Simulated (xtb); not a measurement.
# A workflow on singlet GeNH3Cl+

Aim: a geometry optimisation (singlet GeNH3Cl+, GFN2-xTB), then vibrational wavenumbers (singlet GeNH3Cl+, GFN2-xTB) of ClGeH3N. 

The results are computed with xtb 6.7.1.

5 further runs of the same task are left out: 5 set aside as unsound or not needed.

### 1 Starting point

The species is GeNH3Cl+ (6 atoms), meant as a singlet with charge +1. SMILES of the parent species: `[NH][GeH2][Cl]`. The shape is that of a PBE0-D4/def2-TZVP optimisation. This is one conformer, not always the lowest. That shape belongs to the parent species and isn't relaxed for this state. The run starts from this shape.

Bond lengths: N1–Ge2 1.850 Å, Ge2–Cl3 2.163 Å, N1–H4 1.025 Å, Ge2–H5 1.532 Å, Ge2–H6 1.533 Å. Angles: N1–Ge2–Cl3 112.3°, N1–Ge2–H5 108.2°, N1–Ge2–H6 108.2°, Cl3–Ge2–H5 107.3°, Cl3–Ge2–H6 107.3°, Ge2–N1–H4 110.5°, H5–Ge2–H6 113.7°.

### 2 A structure relaxation at GFN2-xTB (GBSA toluene, reference state reference) (run 1)

Contents of coord:

```
$coord
     -0.988704708404     -2.613491230357     -0.496997970777  n
      0.785370177394      0.309348166601      0.229979669367  ge
     -1.517639050687      3.663045119975     -0.166106926355  cl
     -2.815502953080     -2.195105866365     -0.984925256155  h
      2.967436933500      0.535737356331     -1.660502345709  h
      1.648786043736      0.179523981839      2.991247482670  h
$end
```

The run is started by

```bash
$ xtb coord --gbsa toluene reference --cma --gfn 2 -o vtight -c 1 > xtb.out 2> xtb.err
```

The program printed:

```text
* xtb version 6.7.1
[...]
      * Solvation model:               GBSA
        Solvent                        toluene
[...]
        Solvent mass                       9.2140E+01 g/mol
[...]
          :  # basis functions                  27          :
[...]
          :  # electrons                        18          :
[...]
          :  Hamiltonian                  GFN2-xTB          :
[...]
          :  net charge                          1          :
          :  unpaired electrons                  0          :
[...]
   *** convergence criteria satisfied after 31 iterations ***
[...]
   *** GEOMETRY OPTIMIZATION CONVERGED AFTER 59 ITERATIONS ***
[...]
   *** convergence criteria satisfied after 3 iterations ***
[...]
         ::                     SUMMARY                     ::
         :::::::::::::::::::::::::::::::::::::::::::::::::::::
         :: total energy             -10.510684610493 Eh    ::
         :: total w/o Gsasa/hb       -10.503573102492 Eh    ::
         :: gradient norm              0.000081996739 Eh/a0 ::
         :: HOMO-LUMO gap              2.786774230164 eV    ::
         ::.................................................::
         :: SCC energy               -10.579033178959 Eh    ::
         :: -> isotropic ES            0.086568044373 Eh    ::
         :: -> anisotropic ES         -0.014538059966 Eh    ::
         :: -> anisotropic XC          0.004988867712 Eh    ::
         :: -> dispersion             -0.002738906393 Eh    ::
         :: -> Gsolv                  -0.071413367523 Eh    ::
         ::    -> Gelec               -0.064301859522 Eh    ::
         ::    -> Gsasa               -0.010230840227 Eh    ::
         ::    -> Ghb                  0.000000000000 Eh    ::
         ::    -> Gshift               0.003119332226 Eh    ::
[...]
         9        2.0000           -0.5023792             -13.6704 (HOMO)
        10                         -0.3999671             -10.8837 (LUMO)
[...]
     #   Z          covCN         q      C6AA      α(0)
     1   7 n        1.696    -0.126    24.395     7.300
     2  32 ge       1.663     0.373   247.301    32.891
     3  17 cl       0.819     0.284    91.011    14.594
     4   1 h        0.861     0.275     0.792     1.394
     5   1 h        0.565     0.130     1.994     2.341
     6   1 h        0.571     0.065     2.735     2.734
[...]
     #   Z sym  total        # sym  WBO       # sym  WBO       # sym  WBO
 ---------------------------------------------------------------------------
     1   7 n    3.222 --     2 ge   2.019     4 h    0.850     3 cl   0.320
     2  32 ge   3.841 --     1 n    2.019     3 cl   1.475     6 h    0.170
                             5 h    0.122
     3  17 cl   1.849 --     2 ge   1.475     1 n    0.320
     4   1 h    0.924 --     1 n    0.850
     5   1 h    0.983 --     6 h    0.800     2 ge   0.122
     6   1 h    0.996 --     5 h    0.800     2 ge   0.170
 ---------------------------------------------------------------------------
[...]
molecular dipole:
                 x           y           z       tot (Debye)
 q only:       -1.811      -0.690       0.277
   full:       -3.134      -0.781       0.464       8.295
molecular quadrupole (traceless):
[...]
          | TOTAL ENERGY              -10.510684610493 Eh   |
          | GRADIENT NORM               0.000081996739 Eh/α |
          | HOMO-LUMO GAP               2.786774230164 eV   |
           -------------------------------------------------
[...]
```

Standard error:

```text
normal termination of xtb
```

Run time: 0.2 s. Hardware: 1 thread of Intel Xeon Platinum 8375C at 2.90GHz (Ice Lake), shared host.

Step by step:

| step | energy from the first frame kept (eV) |
| --- | --- |
| 0 | 0.0000 |
| 3 | -0.3463 |
| 6 | -1.5661 |
| 9 | -1.7937 |
| 12 | -2.1214 |
| 15 | -2.1901 |
| 18 | -2.2069 |
| 21 | -2.2088 |
| 24 | -2.2089 |
| 27 | -2.2102 |
| 30 | -2.2150 |
| 33 | -2.2372 |
| 36 | -2.2598 |
| 39 | -2.2741 |
| 42 | -2.2778 |
| 45 | -2.2788 |
| 48 | -2.2801 |
| 51 | -2.2811 |
| 54 | -2.2813 |
| 57 | -2.2814 |
| 58 | -2.2814 |

After the run. Bond lengths: N1–Ge2 1.669 Å, Ge2–Cl3 2.030 Å, N1–H4 1.022 Å, H5–H6 0.838 Å. Angles: N1–Ge2–Cl3 168.9°, Ge2–N1–H4 126.1°.

### 3 Cation: vibrational wavenumbers at GFN2-xTB (GBSA toluene, reference state reference) (run 2)

Contents of detailed.inp:

```
$chrg 1
$spin 0
$thermo
   temp=500.0
$end
```

Contents of mol.coord:

```
$coord
      1.087253925803     -2.371984231630      0.642355704283  n
     -1.928578893748     -1.448191615607      0.602860428278  ge
     -5.324964760277      0.301165652482      0.258231074930  cl
      1.749206089999     -4.073380250676      1.272541572323  h
      0.583282865627      3.451206821404     -1.693194607665  h
     -0.024264083440      2.122993917450     -1.081433569340  h
$end
```

The run is started by

```bash
$ xtb mol.coord --cma --gfn 2 -I detailed.inp --gbsa toluene reference --hess | tee run.log
```

The program printed:

```text
* xtb version 6.7.1
[...]
      * Solvation model:               GBSA
        Solvent                        toluene
[...]
        Solvent mass                       9.2140E+01 g/mol
[...]
          :  # basis functions                  27          :
[...]
          :  # electrons                        18          :
[...]
          :  Hamiltonian                  GFN2-xTB          :
[...]
          :  net charge                          1          :
          :  unpaired electrons                  0          :
[...]
   *** convergence criteria satisfied after 18 iterations ***
[...]
         ::                     SUMMARY                     ::
         :::::::::::::::::::::::::::::::::::::::::::::::::::::
         :: total energy             -10.510690477985 Eh    ::
         :: total w/o Gsasa/hb       -10.503573104739 Eh    ::
         :: gradient norm              0.000138881582 Eh/a0 ::
         :: HOMO-LUMO gap              2.786773894947 eV    ::
         ::.................................................::
         :: SCC energy               -10.579039409862 Eh    ::
         :: -> isotropic ES            0.086569514441 Eh    ::
         :: -> anisotropic ES         -0.014537043368 Eh    ::
         :: -> anisotropic XC          0.004989201839 Eh    ::
         :: -> dispersion             -0.002738908287 Eh    ::
         :: -> Gsolv                  -0.071419267062 Eh    ::
         ::    -> Gelec               -0.064301893817 Eh    ::
         ::    -> Gsasa               -0.010236705472 Eh    ::
         ::    -> Ghb                  0.000000000000 Eh    ::
         ::    -> Gshift               0.003119332226 Eh    ::
[...]
         9        2.0000           -0.5023790             -13.6704 (HOMO)
        10                         -0.3999674             -10.8837 (LUMO)
[...]
     #   Z          covCN         q      C6AA      α(0)
     1   7 n        1.696    -0.126    24.395     7.300
     2  32 ge       1.663     0.373   247.301    32.891
     3  17 cl       0.819     0.284    91.011    14.594
     4   1 h        0.861     0.275     0.792     1.394
     5   1 h        0.565     0.130     1.994     2.341
     6   1 h        0.571     0.065     2.735     2.734
[...]
     #   Z sym  total        # sym  WBO       # sym  WBO       # sym  WBO
 ---------------------------------------------------------------------------
     1   7 n    3.222 --     2 ge   2.019     4 h    0.850     3 cl   0.320
     2  32 ge   3.841 --     1 n    2.019     3 cl   1.475     6 h    0.170
                             5 h    0.122
     3  17 cl   1.849 --     2 ge   1.475     1 n    0.320
     4   1 h    0.924 --     1 n    0.850
     5   1 h    0.983 --     6 h    0.800     2 ge   0.122
     6   1 h    0.996 --     5 h    0.800     2 ge   0.170
 ---------------------------------------------------------------------------
[...]
molecular dipole:
                 x           y           z       tot (Debye)
 q only:       -2.813      -0.474       0.001
   full:       -4.127      -0.215       0.003      10.505
molecular quadrupole (traceless):
[...]
 projected vibrational frequencies (cm⁻¹)
eigval :       -0.00    -0.00    -0.00     0.00     0.00     0.00
eigval :       52.46   128.32   203.11   314.67   374.66   375.63
eigval :      413.01   433.61   743.07   921.02  2711.27  3240.33
 reduced masses (amu)
   1:  2.81   2: 29.51   3: 42.44   4: 53.20   5: 54.03   6: 39.66   7: 32.57   8: 32.40
   9:  7.42  10:  1.95  11: 21.79  12:  8.70  13: 11.48  14:  6.31  15:  5.72  16: 22.45
  17:  1.01  18:  1.89
 IR intensities (km·mol⁻¹)
[...]
         ::                  THERMODYNAMIC                  ::
         :::::::::::::::::::::::::::::::::::::::::::::::::::::
         :: total free energy         -10.546044048832 Eh   ::
         ::.................................................::
         :: total energy              -10.510690476251 Eh   ::
         :: zero point energy           0.022579305274 Eh   ::
         :: G(RRHO) w/o ZPVE           -0.057932877855 Eh   ::
         :: G(RRHO) contrib.           -0.035353572582 Eh   ::
         :::::::::::::::::::::::::::::::::::::::::::::::::::::
[...]
          | TOTAL ENERGY              -10.510690476251 Eh   |
          | TOTAL ENTHALPY            -10.472705049552 Eh   |
          | TOTAL FREE ENERGY         -10.546044048832 Eh   |
          | GRADIENT NORM               0.000139174626 Eh/α |
[...]
```

Standard error:

```text
normal termination of xtb
```

It also wrote vibspectrum:

```text
$vibrational spectrum
#  mode     symmetry     wave number   IR intensity    selection rules
#                         cm**(-1)      (km*mol⁻¹)        IR
     1                      -0.00         0.00000          -
     2                      -0.00         0.00000          -
     3                      -0.00         0.00000          -
     4                       0.00         0.00000          -
     5                       0.00         0.00000          -
     6                       0.00         0.00000          -
     7        a             52.46        32.00649         YES
     8        a            128.32        17.02673         YES
     9        a            203.11        15.85567         YES
    10        a            314.67        59.83640         YES
    11        a            374.66        26.59158         YES
    12        a            375.63        37.78586         YES
    13        a            413.01         4.80679         YES
    14        a            433.61         7.83317         YES
    15        a            743.07       114.36545         YES
    16        a            921.02        29.23132         YES
    17        a           2711.27       761.87586         YES
    18        a           3240.33       252.49911         YES
$end
```

Run time: 0.12 s. Hardware: 1 thread of Intel Xeon Platinum 8375C at 2.90GHz (Ice Lake), shared host.

### 4 Summary of results

```
                                       quantity          value
       run 1, GFN2-xTB: total energy at the end   -10.51068 Eh
                   run 1, GFN2-xTB: HOMO energy      -13.67 eV
                   run 1, GFN2-xTB: LUMO energy      -10.88 eV
                 run 1, GFN2-xTB: HOMO–LUMO gap        2.79 eV
             run 1, GFN2-xTB: dispersion energy   -7.19 kJ/mol
    run 1, GFN2-xTB: solvent term in the energy  -187.5 kJ/mol
run 1, GFN2-xTB: mean polarisability (D4 model)     61.3 bohr³
                           cation: total energy   -10.51069 Eh
                            cation: HOMO energy      -13.67 eV
                            cation: LUMO energy      -10.88 eV
                          cation: HOMO–LUMO gap        2.79 eV
                      cation: dispersion energy   -7.19 kJ/mol
             cation: solvent term in the energy  -187.5 kJ/mol
         cation: mean polarisability (D4 model)     61.3 bohr³
             cation: lowest harmonic wavenumber        52 cm⁻¹
            cation: highest harmonic wavenumber      3240 cm⁻¹
                      cation: zero-point energy    59.3 kJ/mol
```

The optimisation (run 1, GFN2-xTB) took 59 steps and changed the energy by -2.281 eV. Bonds broke or formed on the way. Mulliken charges (run 1, GFN2-xTB) run from -0.13 on N1 to +0.37 on Ge2. All 12 modes (cation) are real, so the shape is a minimum at this level. Mulliken charges (cation) run from -0.13 on N1 to +0.37 on Ge2.
